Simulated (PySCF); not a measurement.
# C4H5B: core binding energies at several levels of theory, part 2 of 3

PySCF 2.14.0. Atoms count from 0. Earlier steps stand in the parts before.

## Step 6: Core-electron binding energies: PBE, X2C

Job settings and geometry (Å):

```
{"job": {"kind": "xps", "xc": "PBE"}, "charge": 0, "multiplicity": 1}
C      2.365470    -0.611333     0.525928
C      1.442234     0.126936     0.223725
B      0.300279     1.060391    -0.153892
C     -1.150448     0.542887    -0.303967
C     -1.478728    -0.749065    -0.119695
H      3.184514    -1.255099     0.792846
H      0.560606     2.228445    -0.335028
H     -1.950928     1.242606    -0.572383
H     -0.717093    -1.489717     0.149892
H     -2.504862    -1.118066    -0.228091
```

With the program's defaults for keys left out, this is: delta-SCF UKS PBE, pcX-2 on the ionised atom, pcseg-1 elsewhere, spin-free X2C.

What it wrote:

```text
ground state, core basis on atom 0 (C), 126 functions
  cycle   1  E = -179.92378571  |g| = 4.75e-01
  cycle   2  E = -179.81664676  |g| = 7.57e-01
  cycle   3  E = -179.95709766  |g| = 3.47e-01
  cycle   4  E = -179.98970467  |g| = 4.84e-02
  cycle   5  E = -179.98999295  |g| = 3.81e-02
  cycle   6  E = -179.99036910  |g| = 1.12e-02
  cycle   7  E = -179.99040879  |g| = 1.81e-03
  cycle   8  E = -179.99041102  |g| = 3.66e-04
  E(ground) = -179.99050229 Eh
hole in C 1s of atom 0
  cycle   1  E = -168.76928167  |g| = 1.52e+00
  cycle   2  E = -165.45305466  |g| = 2.66e+00
  cycle   3  E = -168.89155019  |g| = 8.22e-01
  cycle   4  E = -169.13933778  |g| = 5.96e-01
  cycle   5  E = -169.25895991  |g| = 3.84e-01
  cycle   6  E = -169.33255938  |g| = 1.40e-01
  cycle   7  E = -169.34301505  |g| = 5.06e-02
  cycle   8  E = -169.34404409  |g| = 2.27e-02
  cycle   9  E = -169.34434735  |g| = 5.01e-03
  cycle  10  E = -169.34436534  |g| = 1.18e-03
  cycle  11  E = -169.34436764  |g| = 4.26e-04
  E(ion) = -169.34445525 Eh   <S^2> = 0.7837   hole on atom = 1.000   binding energy = 289.694 eV
ground state, core basis on atom 1 (C), 126 functions
  cycle   1  E = -179.99033217  |g| = 7.60e-02
  cycle   2  E = -179.98848671  |g| = 8.74e-02
  cycle   3  E = -179.98827025  |g| = 9.07e-02
  cycle   4  E = -179.99047985  |g| = 1.01e-02
  cycle   5  E = -179.99051141  |g| = 1.39e-03
  cycle   6  E = -179.99051057  |g| = 6.88e-04
  cycle   7  E = -179.99051186  |g| = 1.96e-04
  E(ground) = -179.99069144 Eh
hole in C 1s of atom 1
  cycle   1  E = -168.78647739  |g| = 1.52e+00
  cycle   2  E = -166.69956030  |g| = 2.37e+00
  cycle   3  E = -169.12137384  |g| = 5.83e-01
  cycle   4  E = -169.02008504  |g| = 7.08e-01
  cycle   5  E = -169.31339228  |g| = 2.47e-01
  cycle   6  E = -169.33883320  |g| = 1.35e-01
  cycle   7  E = -169.34693452  |g| = 3.65e-02
  cycle   8  E = -169.34777806  |g| = 2.05e-02
  cycle   9  E = -169.34800928  |g| = 5.54e-03
  cycle  10  E = -169.34803469  |g| = 1.62e-03
  cycle  11  E = -169.34804084  |g| = 7.65e-04
  cycle  12  E = -169.34804232  |g| = 2.14e-04
  E(ion) = -169.34821760 Eh   <S^2> = 0.7829   hole on atom = 1.000   binding energy = 289.596 eV
ground state, core basis on atom 2 (B), 126 functions
  cycle   1  E = -179.98103155  |g| = 5.66e-02
  cycle   2  E = -179.98092167  |g| = 2.44e-02
  cycle   3  E = -179.98052279  |g| = 4.54e-02
  cycle   4  E = -179.98103530  |g| = 1.26e-02
  cycle   5  E = -179.98108082  |g| = 3.43e-03
  cycle   6  E = -179.98108382  |g| = 4.09e-04
  E(ground) = -179.98116504 Eh
hole in B 1s of atom 2
  cycle   1  E = -172.38762358  |g| = 1.18e+00
  cycle   2  E = -170.77847671  |g| = 1.99e+00
  cycle   3  E = -172.50878497  |g| = 7.16e-01
  cycle   4  E = -172.65655901  |g| = 5.18e-01
  cycle   5  E = -172.76834431  |g| = 2.79e-01
  cycle   6  E = -172.80058991  |g| = 1.48e-01
  cycle   7  E = -172.81599879  |g| = 4.39e-02
  cycle   8  E = -172.81754671  |g| = 7.27e-03
  cycle   9  E = -172.81758273  |g| = 3.78e-03
  cycle  10  E = -172.81759182  |g| = 1.94e-03
  cycle  11  E = -172.81759680  |g| = 6.00e-04
  cycle  12  E = -172.81759729  |g| = 1.41e-04
  E(ion) = -172.81766718 Eh   <S^2> = 0.7983   hole on atom = 1.000   binding energy = 194.929 eV
ground state, core basis on atom 3 (C), 126 functions
  cycle   1  E = -179.98810847  |g| = 7.24e-02
  cycle   2  E = -179.98789250  |g| = 3.21e-02
  cycle   3  E = -179.98712915  |g| = 6.09e-02
  cycle   4  E = -179.98810424  |g| = 1.58e-02
  cycle   5  E = -179.98816904  |g| = 3.29e-03
  cycle   6  E = -179.98817207  |g| = 4.73e-04
  E(ground) = -179.98817483 Eh
hole in C 1s of atom 3
  cycle   1  E = -168.78062614  |g| = 1.52e+00
  cycle   2  E = -165.85179628  |g| = 2.46e+00
  cycle   3  E = -168.54788692  |g| = 1.09e+00
  cycle   4  E = -169.29448915  |g| = 3.30e-01
  cycle   5  E = -169.15431658  |g| = 5.92e-01
  cycle   6  E = -169.34136233  |g| = 1.09e-01
  cycle   7  E = -169.34787589  |g| = 3.18e-02
  cycle   8  E = -169.34841998  |g| = 8.37e-03
  cycle   9  E = -169.34846218  |g| = 2.64e-03
  cycle  10  E = -169.34846771  |g| = 8.46e-04
  cycle  11  E = -169.34846817  |g| = 5.89e-04
  cycle  12  E = -169.34846951  |g| = 7.34e-05
  E(ion) = -169.34846985 Eh   <S^2> = 0.7732   hole on atom = 1.000   binding energy = 289.521 eV
ground state, core basis on atom 4 (C), 126 functions
  cycle   1  E = -179.98811043  |g| = 7.46e-02
  cycle   2  E = -179.98719639  |g| = 6.08e-02
  cycle   3  E = -179.98668812  |g| = 7.33e-02
  cycle   4  E = -179.98824576  |g| = 3.85e-03
  cycle   5  E = -179.98824920  |g| = 2.40e-03
  cycle   6  E = -179.98824976  |g| = 4.00e-04
  E(ground) = -179.98815725 Eh
hole in C 1s of atom 4
  cycle   1  E = -168.75526796  |g| = 1.52e+00
  cycle   2  E = -166.60080748  |g| = 2.29e+00
  cycle   3  E = -168.89519559  |g| = 8.17e-01
  cycle   4  E = -169.07639490  |g| = 6.49e-01
  cycle   5  E = -169.23748285  |g| = 3.97e-01
  cycle   6  E = -169.31771482  |g| = 1.68e-01
  cycle   7  E = -169.33191030  |g| = 3.30e-02
  cycle   8  E = -169.33254610  |g| = 5.53e-03
  cycle   9  E = -169.33256599  |g| = 1.64e-03
  cycle  10  E = -169.33256703  |g| = 1.44e-03
  cycle  11  E = -169.33256923  |g| = 4.31e-04
  E(ion) = -169.33247313 Eh   <S^2> = 0.7790   hole on atom = 1.000   binding energy = 289.956 eV
```

Wall time 14 s (1 thread of Arm Neoverse V1, shared host); peak memory 0.46 GiB.

The holes in one table. −ε is the ground-state orbital energy:

```tsv
hole	stands for	environment	ΔSCF (eV)	−ε (eV)	⟨S²⟩
C1s on C0	C0	terminal alkyne carbon	289.69	269.4	0.784
C1s on C1	C1	alkyne carbon	289.60	269.0	0.783
B1s on B2	B2	boron bonded to 2 C, H	194.93	177.3	0.798
C1s on C3	C3	alkene CH	289.52	269.1	0.773
C1s on C4	C4	terminal =CH2 carbon	289.96	269.8	0.779
```

## Step 7: X-ray photoelectron lines: HF, X2C

Same as in step 6 but for these lines:

```diff
@@ -1,2 +1,2 @@
-{"job": {"kind": "xps", "xc": "PBE"}, "charge": 0, "multiplicity": 1}
+{"job": {"kind": "xps", "xc": "HF"}, "charge": 0, "multiplicity": 1}
 C      2.365470    -0.611333     0.525928
```

With the program's defaults for keys left out, this is: delta-SCF UKS HF, pcX-2 on the ionised atom, pcseg-1 elsewhere, spin-free X2C.

What it wrote:

```text
ground state, core basis on atom 0 (C), 126 functions
  cycle   1  E = -178.96740260  |g| = 3.88e-01
  cycle   2  E = -179.02550432  |g| = 1.26e-01
  cycle   3  E = -179.03032819  |g| = 6.69e-02
  cycle   4  E = -179.03162719  |g| = 1.53e-02
  cycle   5  E = -179.03170236  |g| = 4.06e-03
  cycle   6  E = -179.03171285  |g| = 1.81e-03
  cycle   7  E = -179.03171673  |g| = 9.51e-04
  cycle   8  E = -179.03171813  |g| = 4.64e-04
  E(ground) = -179.03171813 Eh
hole in C 1s of atom 0
  cycle   1  E = -167.78177690  |g| = 1.49e+00
  cycle   2  E = -168.01456560  |g| = 9.75e-01
  cycle   3  E = -168.33233930  |g| = 2.05e-01
  cycle   4  E = -168.35130747  |g| = 5.41e-02
  cycle   5  E = -168.35373824  |g| = 2.81e-02
  cycle   6  E = -168.35613242  |g| = 2.53e-02
  cycle   7  E = -168.35900478  |g| = 2.31e-02
  cycle   8  E = -168.36501763  |g| = 1.64e-02
  cycle   9  E = -168.36618696  |g| = 3.36e-03
  cycle  10  E = -168.36620965  |g| = 2.59e-03
  cycle  11  E = -168.36623135  |g| = 2.07e-03
  cycle  12  E = -168.36625514  |g| = 1.96e-03
  cycle  13  E = -168.36628950  |g| = 1.88e-03
  cycle  14  E = -168.36640113  |g| = 1.67e-03
  cycle  15  E = -168.36650917  |g| = 1.56e-03
  cycle  16  E = -168.36651087  |g| = 1.59e-03
  cycle  17  E = -168.36655168  |g| = 4.71e-04
  cycle  18  E = -168.36655098  |g| = 3.88e-04
  E(ion) = -168.36655098 Eh   <S^2> = 1.2842   hole on atom = 1.000   binding energy = 290.214 eV
ground state, core basis on atom 1 (C), 126 functions
  cycle   1  E = -179.03220695  |g| = 2.58e-02
  cycle   2  E = -179.03226366  |g| = 7.49e-03
  cycle   3  E = -179.03227331  |g| = 5.20e-03
  cycle   4  E = -179.03227970  |g| = 4.31e-04
  E(ground) = -179.03227970 Eh
hole in C 1s of atom 1
  cycle   1  E = -167.80688923  |g| = 1.49e+00
  cycle   2  E = -168.03079481  |g| = 9.62e-01
  cycle   3  E = -168.34050563  |g| = 2.26e-01
  cycle   4  E = -168.36233720  |g| = 5.10e-02
  cycle   5  E = -168.36456614  |g| = 2.71e-02
  cycle   6  E = -168.36663902  |g| = 2.56e-02
  cycle   7  E = -168.36943092  |g| = 2.40e-02
  cycle   8  E = -168.37556435  |g| = 1.85e-02
  cycle   9  E = -168.37784519  |g| = 1.18e-02
  cycle  10  E = -168.37745863  |g| = 1.20e-02
  cycle  11  E = -168.37824653  |g| = 2.26e-03
  cycle  12  E = -168.37826902  |g| = 2.00e-03
  cycle  13  E = -168.37829173  |g| = 1.72e-03
  cycle  14  E = -168.37831158  |g| = 1.80e-03
  cycle  15  E = -168.37836294  |g| = 1.65e-03
  cycle  16  E = -168.37845626  |g| = 1.48e-03
  cycle  17  E = -168.37853038  |g| = 8.79e-04
  cycle  18  E = -168.37855747  |g| = 4.15e-04
  cycle  19  E = -168.37855524  |g| = 4.61e-04
  E(ion) = -168.37855524 Eh   <S^2> = 1.3209   hole on atom = 1.000   binding energy = 289.903 eV
ground state, core basis on atom 2 (B), 126 functions
  cycle   1  E = -179.02056385  |g| = 2.28e-02
  cycle   2  E = -179.02063118  |g| = 4.40e-03
  cycle   3  E = -179.02063650  |g| = 2.52e-03
  cycle   4  E = -179.02063806  |g| = 5.99e-04
  cycle   5  E = -179.02063821  |g| = 2.50e-04
  E(ground) = -179.02063821 Eh
hole in B 1s of atom 2
  cycle   1  E = -171.40323376  |g| = 1.15e+00
  cycle   2  E = -171.60302008  |g| = 6.50e-01
  cycle   3  E = -171.79190145  |g| = 1.97e-01
  cycle   4  E = -171.81192944  |g| = 4.57e-02
  cycle   5  E = -171.81333758  |g| = 1.77e-02
  cycle   6  E = -171.81388102  |g| = 1.12e-02
  cycle   7  E = -171.81433996  |g| = 8.10e-03
  cycle   8  E = -171.81475325  |g| = 7.17e-03
  cycle   9  E = -171.81503778  |g| = 7.08e-03
  cycle  10  E = -171.81523543  |g| = 7.14e-03
  cycle  11  E = -171.81481703  |g| = 6.98e-03
  cycle  12  E = -171.81452727  |g| = 6.52e-03
  cycle  13  E = -171.81396447  |g| = 4.95e-03
  cycle  14  E = -171.81389672  |g| = 3.46e-03
  cycle  15  E = -171.81391386  |g| = 2.63e-03
  cycle  16  E = -171.81392051  |g| = 2.30e-03
  cycle  17  E = -171.81394066  |g| = 1.85e-03
  cycle  18  E = -171.81395783  |g| = 1.45e-03
  cycle  19  E = -171.81397520  |g| = 1.40e-03
  cycle  20  E = -171.81398728  |g| = 1.10e-03
  cycle  21  E = -171.81399989  |g| = 5.66e-04
  cycle  22  E = -171.81400229  |g| = 4.54e-04
  E(ion) = -171.81400229 Eh   <S^2> = 0.9259   hole on atom = 1.000   binding energy = 196.103 eV
ground state, core basis on atom 3 (C), 126 functions
  cycle   1  E = -179.02945525  |g| = 2.56e-02
  cycle   2  E = -179.02951911  |g| = 3.42e-03
  cycle   3  E = -179.02952319  |g| = 1.63e-03
  cycle   4  E = -179.02952393  |g| = 4.19e-04
  E(ground) = -179.02952393 Eh
hole in C 1s of atom 3
  cycle   1  E = -167.80665847  |g| = 1.49e+00
  cycle   2  E = -168.12227868  |g| = 8.58e-01
  cycle   3  E = -168.36776673  |g| = 1.29e-01
  cycle   4  E = -168.37554921  |g| = 3.76e-02
  cycle   5  E = -168.37664969  |g| = 2.10e-02
  cycle   6  E = -168.37751018  |g| = 1.57e-02
  cycle   7  E = -168.37829740  |g| = 1.11e-02
  cycle   8  E = -168.37901783  |g| = 8.03e-03
  cycle   9  E = -168.37955252  |g| = 3.59e-03
  cycle  10  E = -168.37966788  |g| = 1.00e-03
  cycle  11  E = -168.37967044  |g| = 4.40e-04
  E(ion) = -168.37967044 Eh   <S^2> = 0.9002   hole on atom = 1.000   binding energy = 289.797 eV
ground state, core basis on atom 4 (C), 126 functions
  cycle   1  E = -179.02876850  |g| = 2.40e-02
  cycle   2  E = -179.02881512  |g| = 4.87e-03
  cycle   3  E = -179.02882033  |g| = 2.82e-03
  cycle   4  E = -179.02882219  |g| = 3.72e-04
  E(ground) = -179.02882219 Eh
hole in C 1s of atom 4
  cycle   1  E = -167.76621632  |g| = 1.48e+00
  cycle   2  E = -168.06964510  |g| = 8.98e-01
  cycle   3  E = -168.33816753  |g| = 1.27e-01
  cycle   4  E = -168.34715729  |g| = 4.02e-02
  cycle   5  E = -168.34874894  |g| = 2.47e-02
  cycle   6  E = -168.35052803  |g| = 1.85e-02
  cycle   7  E = -168.35165276  |g| = 1.59e-02
  cycle   8  E = -168.35299585  |g| = 1.33e-02
  cycle   9  E = -168.35487236  |g| = 6.83e-03
  cycle  10  E = -168.35524590  |g| = 2.46e-03
  cycle  11  E = -168.35526458  |g| = 1.58e-03
  cycle  12  E = -168.35527649  |g| = 1.27e-03
  cycle  13  E = -168.35528255  |g| = 1.16e-03
  cycle  14  E = -168.35529188  |g| = 1.04e-03
  cycle  15  E = -168.35530676  |g| = 9.11e-04
  cycle  16  E = -168.35532655  |g| = 7.23e-04
  cycle  17  E = -168.35534287  |g| = 5.17e-04
  cycle  18  E = -168.35534677  |g| = 3.99e-04
  E(ion) = -168.35534677 Eh   <S^2> = 1.0638   hole on atom = 1.000   binding energy = 290.440 eV
```

Run time: 15 s. Hardware: 1 thread of Arm Neoverse V1, shared host; peak memory 0.46 GiB.

Binding energies by hole, beside the orbital energy of the ground state; the difference holds orbital relaxation and, for a density functional, its self-interaction error:

```tsv
hole	stands for	environment	ΔSCF (eV)	−ε (eV)	⟨S²⟩
C1s on C0	C0	terminal alkyne carbon	290.21 (doubtful)	306.1	1.284
C1s on C1	C1	alkyne carbon	289.90 (doubtful)	305.5	1.321
B1s on B2	B2	boron bonded to 2 C, H	196.10 (doubtful)	207.3	0.926
C1s on C3	C3	alkene CH	289.80 (doubtful)	305.4	0.900
C1s on C4	C4	terminal =CH2 carbon	290.44 (doubtful)	306.5	1.064
```

Doubtful: the ion did not converge, its hole moved, or its ⟨S²⟩ is well above 0.75.

## Step 8: Core holes by ΔSCF: SCAN, X2C

Same as in step 7 but for these lines:

```diff
@@ -1,2 +1,2 @@
-{"job": {"kind": "xps", "xc": "HF"}, "charge": 0, "multiplicity": 1}
+{"job": {"kind": "xps", "basis": "pcX-1"}, "charge": 0, "multiplicity": 1}
 C      2.365470    -0.611333     0.525928
```

With the program's defaults for keys left out, this is: delta-SCF UKS SCAN, pcX-1 on the ionised atom, pcseg-1 elsewhere, spin-free X2C.

What it wrote:

```text
ground state, core basis on atom 0 (C), 105 functions
  cycle   1  E = -180.05850545  |g| = 4.57e-01
  cycle   2  E = -179.98478545  |g| = 6.66e-01
  cycle   3  E = -180.09190466  |g| = 3.08e-01
  cycle   4  E = -180.11857986  |g| = 3.29e-02
  cycle   5  E = -180.11879475  |g| = 1.97e-02
  cycle   6  E = -180.11888061  |g| = 8.38e-03
  cycle   7  E = -180.11890112  |g| = 2.29e-03
  cycle   8  E = -180.11890305  |g| = 7.07e-04
  cycle   9  E = -180.11890274  |g| = 2.03e-04
  E(ground) = -180.12630559 Eh
hole in C 1s of atom 0
  cycle   1  E = -168.86342250  |g| = 1.50e+00
  cycle   2  E = -166.42481479  |g| = 2.33e+00
  cycle   3  E = -169.11160511  |g| = 7.01e-01
  cycle   4  E = -169.33755415  |g| = 4.10e-01
  cycle   5  E = -169.39032225  |g| = 2.97e-01
  cycle   6  E = -169.43663065  |g| = 9.02e-02
  cycle   7  E = -169.44128621  |g| = 2.72e-02
  cycle   8  E = -169.44177747  |g| = 1.59e-02
  cycle   9  E = -169.44201990  |g| = 8.69e-03
  cycle  10  E = -169.44219369  |g| = 4.67e-03
  cycle  11  E = -169.44225375  |g| = 2.18e-03
  cycle  12  E = -169.44226453  |g| = 7.09e-04
  cycle  13  E = -169.44226509  |g| = 3.38e-04
  E(ion) = -169.44891595 Eh   <S^2> = 0.8561   hole on atom = 1.000   binding energy = 290.547 eV
ground state, core basis on atom 1 (C), 105 functions
  cycle   1  E = -180.11743040  |g| = 6.23e-02
  cycle   2  E = -180.11019091  |g| = 1.74e-01
  cycle   3  E = -180.11831187  |g| = 1.24e-02
  cycle   4  E = -180.11835036  |g| = 6.56e-03
  cycle   5  E = -180.11836204  |g| = 2.87e-03
  cycle   6  E = -180.11836346  |g| = 4.42e-04
  E(ground) = -180.12606703 Eh
hole in C 1s of atom 1
  cycle   1  E = -168.88188166  |g| = 1.50e+00
  cycle   2  E = -167.57450763  |g| = 2.02e+00
  cycle   3  E = -169.25682109  |g| = 5.86e-01
  cycle   4  E = -169.38472455  |g| = 3.09e-01
  cycle   5  E = -169.42942289  |g| = 1.56e-01
  cycle   6  E = -169.44403781  |g| = 6.12e-02
  cycle   7  E = -169.44615529  |g| = 1.55e-02
  cycle   8  E = -169.44645424  |g| = 1.48e-02
  cycle   9  E = -169.44670458  |g| = 9.30e-03
  cycle  10  E = -169.44694458  |g| = 4.05e-03
  cycle  11  E = -169.44699414  |g| = 2.00e-03
  cycle  12  E = -169.44699933  |g| = 6.93e-04
  cycle  13  E = -169.44700061  |g| = 3.91e-04
  E(ion) = -169.45356273 Eh   <S^2> = 0.8672   hole on atom = 1.000   binding energy = 290.414 eV
ground state, core basis on atom 2 (B), 105 functions
  cycle   1  E = -180.11404992  |g| = 4.08e-02
  cycle   2  E = -180.11175707  |g| = 9.76e-02
  cycle   3  E = -180.11432445  |g| = 1.57e-02
  cycle   4  E = -180.11438876  |g| = 6.52e-03
  cycle   5  E = -180.11440442  |g| = 1.37e-03
  cycle   6  E = -180.11440347  |g| = 5.26e-04
  cycle   7  E = -180.11440317  |g| = 1.41e-04
  E(ground) = -180.12246860 Eh
hole in B 1s of atom 2
  cycle   1  E = -172.50115172  |g| = 1.16e+00
  cycle   2  E = -171.27006171  |g| = 1.77e+00
  cycle   3  E = -172.65394960  |g| = 6.50e-01
  cycle   4  E = -172.81814404  |g| = 4.10e-01
  cycle   5  E = -172.89017822  |g| = 2.10e-01
  cycle   6  E = -172.91117854  |g| = 1.04e-01
  cycle   7  E = -172.91932136  |g| = 3.00e-02
  cycle   8  E = -172.92017483  |g| = 1.14e-02
  cycle   9  E = -172.92034887  |g| = 9.25e-03
  cycle  10  E = -172.92043439  |g| = 5.99e-03
  cycle  11  E = -172.92052101  |g| = 3.04e-03
  cycle  12  E = -172.92054830  |g| = 1.12e-03
  cycle  13  E = -172.92054957  |g| = 4.06e-04
  E(ion) = -172.92955707 Eh   <S^2> = 0.8673   hole on atom = 1.000   binding energy = 195.729 eV
ground state, core basis on atom 3 (C), 105 functions
  cycle   1  E = -180.11707362  |g| = 3.36e-02
  cycle   2  E = -180.11652982  |g| = 5.49e-02
  cycle   3  E = -180.11727466  |g| = 1.01e-02
  cycle   4  E = -180.11729724  |g| = 6.04e-03
  cycle   5  E = -180.11730796  |g| = 1.27e-03
  cycle   6  E = -180.11730753  |g| = 6.67e-04
  cycle   7  E = -180.11730856  |g| = 1.11e-04
  E(ground) = -180.12417127 Eh
hole in C 1s of atom 3
  cycle   1  E = -168.87892794  |g| = 1.50e+00
  cycle   2  E = -166.48994040  |g| = 2.18e+00
  cycle   3  E = -168.69128508  |g| = 1.06e+00
  cycle   4  E = -169.41592906  |g| = 2.63e-01
  cycle   5  E = -169.33502157  |g| = 4.50e-01
  cycle   6  E = -169.44581613  |g| = 8.64e-02
  cycle   7  E = -169.45010262  |g| = 2.57e-02
  cycle   8  E = -169.45047263  |g| = 1.02e-02
  cycle   9  E = -169.45053876  |g| = 4.29e-03
  cycle  10  E = -169.45056687  |g| = 1.92e-03
  cycle  11  E = -169.45058035  |g| = 1.11e-03
  cycle  12  E = -169.45058558  |g| = 5.62e-04
  cycle  13  E = -169.45058619  |g| = 3.67e-04
  E(ion) = -169.45623435 Eh   <S^2> = 0.7940   hole on atom = 1.000   binding energy = 290.289 eV
ground state, core basis on atom 4 (C), 105 functions
  cycle   1  E = -180.11644786  |g| = 5.71e-02
  cycle   2  E = -180.11305203  |g| = 1.23e-01
  cycle   3  E = -180.11721188  |g| = 1.18e-02
  cycle   4  E = -180.11722875  |g| = 1.02e-02
  cycle   5  E = -180.11725521  |g| = 3.86e-03
  cycle   6  E = -180.11725860  |g| = 5.70e-04
  cycle   7  E = -180.11725901  |g| = 1.28e-04
  E(ground) = -180.12379662 Eh
hole in C 1s of atom 4
  cycle   1  E = -168.84917227  |g| = 1.50e+00
  cycle   2  E = -167.06053168  |g| = 2.06e+00
  cycle   3  E = -169.02322695  |g| = 7.86e-01
  cycle   4  E = -169.28680447  |g| = 5.01e-01
  cycle   5  E = -169.35286616  |g| = 3.61e-01
  cycle   6  E = -169.42372154  |g| = 1.27e-01
  cycle   7  E = -169.43171541  |g| = 2.21e-02
  cycle   8  E = -169.43206071  |g| = 6.09e-03
  cycle   9  E = -169.43209942  |g| = 4.17e-03
  cycle  10  E = -169.43212015  |g| = 2.45e-03
  cycle  11  E = -169.43213171  |g| = 1.40e-03
  cycle  12  E = -169.43214034  |g| = 8.05e-04
  cycle  13  E = -169.43214280  |g| = 3.65e-04
  E(ion) = -169.43801523 Eh   <S^2> = 0.8106   hole on atom = 1.000   binding energy = 290.775 eV
```

It took 21 s on 1 thread of Arm Neoverse V1, shared host; peak memory 0.46 GiB.

The holes in one table. −ε is the ground-state orbital energy:

```tsv
hole	stands for	environment	ΔSCF (eV)	−ε (eV)	⟨S²⟩
C1s on C0	C0	terminal alkyne carbon	290.55 (doubtful)	273.9	0.856
C1s on C1	C1	alkyne carbon	290.41 (doubtful)	273.4	0.867
B1s on B2	B2	boron bonded to 2 C, H	195.73 (doubtful)	180.2	0.867
C1s on C3	C3	alkene CH	290.29	273.4	0.794
C1s on C4	C4	terminal =CH2 carbon	290.77	274.2	0.811
```

Doubtful: the ion did not converge, its hole moved, or its ⟨S²⟩ is well above 0.75.

[end of part 2 of 3]
